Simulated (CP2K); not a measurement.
# PM6 run of SiAsH5F+ (SMILES F[SiH2][AsH3+])

Aim: the vertical singlet–triplet gap of SiAsH5F+ at PM6, from 2 runs. 

Program for the calculation: CP2K 2026.2.

4 further runs of the same task are left out: 2 that didn't finish, 2 set aside as unsound or not needed.

**1. The system as given**

SiAsH5F+ has 8 atoms, charge +1, and is taken as a singlet. SMILES: `F[SiH2][AsH3+]`. The shape comes from GFN2-xTB, which is rough for such elements, and wasn't checked as a minimum.

Bond lengths: F1–Si2 1.588 Å, Si2–As3 2.479 Å, Si2–H4 1.454 Å, Si2–H5 1.454 Å, As3–H6 1.477 Å, As3–H7 1.478 Å, As3–H8 1.477 Å. Some angles: F1–Si2–As3 96.9°, F1–Si2–H4 109.3°, F1–Si2–H5 109.3°, As3–Si2–H4 104.9°, As3–Si2–H5 104.7°, Si2–As3–H6 119.3°, Si2–As3–H7 118.4°, Si2–As3–H8 118.9°, H4–Si2–H5 127.2°, H6–As3–H7 98.7°.

**2. Energy and gradient at PM6**

job.inp

```
&GLOBAL
  PROJECT_NAME job
  RUN_TYPE ENERGY_FORCE
  PRINT_LEVEL MEDIUM
&END GLOBAL

&FORCE_EVAL
  METHOD QS
  &DFT
    CHARGE 1
    MULTIPLICITY 1
    # Quickstep
    &QS
      METHOD PM6
      EPS_DEFAULT 1.0E-10
      &SE
        &COULOMB
          CUTOFF [angstrom] 50
          RC_RANGE [angstrom] 0
        &END COULOMB
        &EXCHANGE
          CUTOFF [angstrom] 50
          RC_RANGE [angstrom] 0
        &END EXCHANGE
      &END SE
    &END QS
    &POISSON
      PERIODIC NONE
      POISSON_SOLVER ANALYTIC
    &END POISSON
    &SCF
      SCF_GUESS ATOMIC
      EPS_SCF 1.0E-06
      MAX_SCF 40
      &OT ON
        MINIMIZER DIIS
        PRECONDITIONER FULL_SINGLE_INVERSE
      &END OT
      &OUTER_SCF
        EPS_SCF 1.0E-06
        MAX_SCF 8
      &END OUTER_SCF
    &END SCF
    # extra output
    &PRINT
      &MOMENTS
        PERIODIC F
        REFERENCE COM
        MAX_MOMENT 1
      &END MOMENTS
      &MO_CUBES
        NLUMO 5
        NHOMO -1
        WRITE_CUBE F
      &END MO_CUBES
      &HIRSHFELD OFF
      &END HIRSHFELD
    &END PRINT
  &END DFT
  # atoms, cell and kinds
  &SUBSYS
    &CELL
      ABC [angstrom] 13.6 13.4 14.2
      PERIODIC NONE
    &END CELL
    &COORD
      F      5.011775     7.725930     6.561835
      Si     6.385235     7.233720     5.934185
      As     7.264815     6.132670     7.974025
      H      6.127035     6.146060     5.004985
      H      7.256675     8.379720     5.727465
      H      7.476145     6.936700     9.195015
      H      8.588225     5.478690     7.905875
      H      6.498615     5.020280     8.571535
    &END COORD
  &END SUBSYS
  &PRINT
    &FORCES ON
    &END FORCES
  &END PRINT
&END FORCE_EVAL
```

On the command line:

```sh
OMP_NUM_THREADS=1 cp2k.psmp -i job.inp > job.out 2>&1
```

Log:

```text
CP2K| version string:                                       CP2K version 2026.2
[...]
 GLOBAL| Method name                                                        CP2K
[...]
 GLOBAL| Run type                                                   ENERGY_FORCE
[...]
                             - Atoms:                                          8
[...]
                             - Spherical basis functions:                     27
[...]
 Number of electrons:                                                         20
[...]
     1 OT DIIS     0.80E-01    0.0     0.37722096       -22.8509247179 -2.29E+01
[...]
    12 OT DIIS     0.80E-01    0.0     0.00000053       -26.9207789919 -8.60E-11
  *** SCF run converged in    12 steps ***
  Core-core repulsion energy [eV]:                            838.28417300666172
  Core Hamiltonian energy [eV]:                             -1177.20500530302661
  Two-electron integral energy [eV]:                         -787.26163714138693
  Electronic energy [eV]:                                   -1570.83582387372007
  Total energy [eV]:                                         -732.55165086705847
  Atomic reference energy [eV]:                               735.70063263875784
  Heat of formation [kcal/mol]:                                72.61725052150453
[...]
 SE_DIPOLE| Moment [Debye]         -2.53131604       0.99825922       0.87946373
 SE_DIPOLE| Derivative [a.u.]       0.00000000       0.00000000       0.00000000
 *** WARNING in qs_scf_post_se.F:140 :: Printing of MO cube files not ***
 *** implemented for Semi-Empirical method.                           ***
 ENERGY| Total FORCE_EVAL ( QS ) energy [hartree]            -26.920778991950467
 FORCES| Atomic forces [hartree/bohr]
 FORCES|   Atom     x               y               z               |f|
 FORCES|      1 -1.26973173E-03  1.24604211E-03 -1.98474874E-03   2.66534559E-03
 FORCES|      2  1.62177231E-03 -7.50109545E-03  2.21447810E-02   2.34368919E-02
 FORCES|      3 -2.09166464E-03  3.17212665E-03 -6.94869765E-03   7.91971259E-03
 FORCES|      4  2.15963282E-03  1.36135620E-03 -4.19138493E-03   4.90764834E-03
 FORCES|      5  1.17692602E-03 -4.28958231E-04 -4.77414346E-03   4.93574775E-03
 FORCES|      6 -8.09802491E-04  1.04056472E-02  3.98062314E-03   1.11704358E-02
 FORCES|      7  8.47744254E-03 -2.02079778E-03 -6.99603368E-03   1.11756496E-02
 FORCES|      8 -9.26457483E-03 -6.23432073E-03 -1.23039565E-03   1.12344548E-02
 FORCES| Sum     1.94289029E-16  3.26128013E-16 -1.24900090E-16
 FORCES| Total atomic force                                       3.99634509E-16
[...]
```

Wall time 0.99 s (1 thread of Arm Neoverse N1, shared host); peak memory 0.14 GiB.

**3. The triplet at the same level**

mol.inp

```
&GLOBAL
  PROJECT_NAME mol
  RUN_TYPE ENERGY_FORCE
  PRINT_LEVEL MEDIUM
&END

&FORCE_EVAL
  METHOD QS
  &DFT
    CHARGE 1
    MULTIPLICITY 3
    UKS T
    &QS
      METHOD PM6
      EPS_DEFAULT 1.0E-10
      &SE
        &COULOMB
          CUTOFF [angstrom] 50
          RC_RANGE [angstrom] 0
        &END
        &EXCHANGE
          CUTOFF [angstrom] 50
          RC_RANGE [angstrom] 0
        &END
      &END
    &END
    &POISSON
      PERIODIC NONE
      POISSON_SOLVER ANALYTIC
    &END
    &SCF
      SCF_GUESS ATOMIC
      EPS_SCF 1.0E-06
      MAX_SCF 40
      &OT
        MINIMIZER CG
        PRECONDITIONER FULL_SINGLE_INVERSE
      &END
      &OUTER_SCF
        EPS_SCF 1.0E-06
        MAX_SCF 10
      &END
    &END
    &PRINT
      &MOMENTS
        PERIODIC F
        REFERENCE COM
        MAX_MOMENT 1
      &END
      &MO_CUBES
        NLUMO 5
        NHOMO -1
        WRITE_CUBE F
      &END
      &HIRSHFELD OFF
      &END
    &END
  &END
  &SUBSYS
    &CELL
      ABC 13.6 13.4 14.2
      PERIODIC NONE
    &END
    &COORD
      F      5.011775     7.725930     6.561835
      Si     6.385235     7.233720     5.934185
      As     7.264815     6.132670     7.974025
      H      6.127035     6.146060     5.004985
      H      7.256675     8.379720     5.727465
      H      7.476145     6.936700     9.195015
      H      8.588225     5.478690     7.905875
      H      6.498615     5.020280     8.571535
    &END
  &END
  &PRINT
    &FORCES ON
    &END
  &END
&END
```

On the command line:

```sh
OMP_NUM_THREADS=1 cp2k.psmp mol.inp > mol.out
```

Log:

```text
CP2K| version string:                                       CP2K version 2026.2
[...]
 GLOBAL| Method name                                                        CP2K
[...]
 GLOBAL| Run type                                                   ENERGY_FORCE
[...]
                             - Atoms:                                          8
[...]
                             - Spherical basis functions:                     27
[...]
 Number of electrons:                                                         11
[...]
     1 OT CG       0.80E-01    0.0     0.19689510       -22.7967954334 -2.28E+01
[...]
    34 OT CG       0.37E+00    0.0     0.00000064       -26.7388158967 -1.10E-10
  *** SCF run converged in    34 steps ***
  Core-core repulsion energy [eV]:                            838.28417300666172
  Core Hamiltonian energy [eV]:                             -1171.00372993429824
  Two-electron integral energy [eV]:                         -789.76125261295158
  Electronic energy [eV]:                                   -1565.88435624077397
  Total energy [eV]:                                         -727.60018323411225
  Atomic reference energy [eV]:                               735.70063263875784
  Heat of formation [kcal/mol]:                               186.80081575590108
[...]
 SE_DIPOLE| Moment [Debye]         -3.17770129       1.73642280      -0.43765629
 SE_DIPOLE| Derivative [a.u.]       0.00000000       0.00000000       0.00000000
 *** WARNING in qs_scf_post_se.F:140 :: Printing of MO cube files not ***
 *** implemented for Semi-Empirical method.                           ***
 ENERGY| Total FORCE_EVAL ( QS ) energy [hartree]            -26.738815896716083
 FORCES| Atomic forces [hartree/bohr]
 FORCES|   Atom     x               y               z               |f|
 FORCES|      1 -2.66131606E-03  2.11769855E-04  3.65746829E-03   4.52819213E-03
 FORCES|      2 -1.97405460E-02  1.52672599E-02 -1.80525397E-02   3.08005287E-02
 FORCES|      3  2.09447266E-02 -2.54372237E-02  4.69200858E-02   5.73343560E-02
 FORCES|      4  2.42865193E-03 -7.58355389E-03 -7.21779990E-03   1.07473380E-02
 FORCES|      5  9.04448175E-03  5.16154353E-03 -2.79297257E-03   1.07816918E-02
 FORCES|      6 -3.92274189E-03  2.18155326E-02  2.38758218E-03   2.22936295E-02
 FORCES|      7  1.33889744E-02 -1.13777583E-03 -1.73735982E-02   2.19636310E-02
 FORCES|      8 -1.94822308E-02 -8.29755247E-03 -7.52822588E-03   2.24740045E-02
 FORCES| Sum     2.63677968E-16 -1.11022302E-16 -2.49800181E-16
 FORCES| Total atomic force                                       3.79805414E-16
[...]
```

Wall time 3.9 s (1 thread of Arm Neoverse N1, shared host); peak memory 0.14 GiB.

**4. What came out**

Level: PM6.

```
                                          quantity           value
                             singlet: total energy    -26.92078 Eh
singlet: heat of formation at this unrelaxed shape   72.6 kcal/mol
                 singlet: largest force on an atom      1.205 eV/Å
                             triplet: total energy    -26.73882 Eh
triplet: heat of formation at this unrelaxed shape  186.8 kcal/mol
                 triplet: largest force on an atom      2.948 eV/Å
  vertical energy of the triplet above the singlet        4.951 eV
```

In words: At this shape the triplet lies 4.95 eV (114 kcal/mol) above the singlet. The largest force (singlet) is 1.21 eV/Å: the shape isn't a stationary point for this species at this level.
